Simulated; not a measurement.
# Ti2C: element swaps in one structure

One table from this session's results is given with a row withheld; the runs are named, their logs left out.

Program: an electronic-structure code. Level of theory: DFT PBE, scalar-relativistic, plane waves, PAW. These are calculated values, not measurements.

1 further run of the same task is left out (set aside as unsound or not needed).

### The system as given

The structure is trigonal, space group R-3m (No. 166). Conventional cell: a = 3.084 Å, b = 3.084 Å, c = 14.484 Å, α = 90.00°, β = 90.00°, γ = 120.00°. Ti (site symmetry 3m) is surrounded by 3 C at 2.11 Å. C (site symmetry -3m) is surrounded by 6 Ti at 2.11 Å.

Coordinates:

```cif
data_structure
_symmetry_space_group_name_H-M 'R-3m:H'
_symmetry_Int_Tables_number 166
_cell_length_a 3.0835
_cell_length_b 3.0835
_cell_length_c 14.4844
_cell_angle_alpha 90.000
_cell_angle_beta 90.000
_cell_angle_gamma 120.000
_cell_volume 119.27
loop_
_atom_site_label
_atom_site_type_symbol
_atom_site_symmetry_multiplicity
_atom_site_Wyckoff_symbol
_atom_site_fract_x
_atom_site_fract_y
_atom_site_fract_z
_atom_site_occupancy
Ti1 Ti 6 c 0.33333 0.66667 0.91196 1
C1 C 3 b 0.66667 0.33333 0.83333 1
```

It goes back to an entry of the Materials Project, which need not be the stable form.

It is the result of an earlier relaxation at this level (volume 13.25 Å³/atom; gap on the mesh: none (metal)).

The first run:

Contents of input.yaml:

```yaml
crystal:
  lattice:
    - [1.7224918599, 0.994481139, 5.3941107204]
    - [-1.7224918599, 0.994481139, 5.3941107204]
    - [0.0, -1.988962278, 5.3941107204]
  atoms:
    - { symbol: Ti, position: [0.2452906731, 0.2452906731, 0.2452906731] }
    - { symbol: Ti, position: [0.7547093269, 0.7547093269, 0.7547093269] }
    - { symbol: Pb, position: [0.5, 0.5, 0.5] }
basis:
  ecutwfc: 420
kpoints:
  mp_grid: { grid: [6, 6, 6] }
hamiltonian:
  xc: pbe
scf:
  occupations: { method: gaussian, width: 0.1 }
output:
  forces: true
  stress: true
  eigenvalues: true
```

Started as:

```
> dft run input.yaml --threads 1 --pin off --max-ram 1331MiB --backend cpu --events-out ev --progress --plain --runs-dir out
```

Steps of the session up to this table: A first look at the start (Ti2Pb); Rough relaxation on the coarse mesh (Ti2Pb); The relaxation (Ti2Pb); Quick check of gap, pressure and forces (Ir2C); Coarse relaxation (Ir2C); The relaxation (Ir2C).

One of the session's tables, all rows but one given; the rest of the session is left out.

Lengths are those of the vectors of the cell that was run:

| swap | volume (Å³/atom) | a (Å) | b (Å) | c (Å) |
| --- | --- | --- | --- | --- |
| none | 13.25 | 5.146 | 5.146 | 5.146 |
| Ti → Hf | 16.46 | 5.595 | 5.595 | 5.595 |
| Ti → Zr | 17.30 | 5.717 | 5.717 | 5.717 |
| C → Pb | ? | ? | ? | ? |
| Ti → Ir | 12.31 | 4.521 | 4.521 | 4.521 |

Estimate the missing values for C → Pb.

As computed: volume (Å³/atom): 20.71; a (Å): 7.352; b (Å): 7.352; c (Å): 7.352. In the column «volume (Å³/atom)» it is the highest.

Lengths are those of the computed cell. Rows of earlier swaps come from the sessions before.

Wall-clock times with 3 atoms in the input: PBE single point (2 runs), 2.4 to 3 s each; PBE cell relaxation (7 runs), 36 s to 2 min each. They ran on one thread of Intel Xeon 6975P-C (Granite Rapids), where recorded. The times give a sense of scale, and aren't a controlled comparison. Some hosts were shared, so the times are rough. The program was a development build.
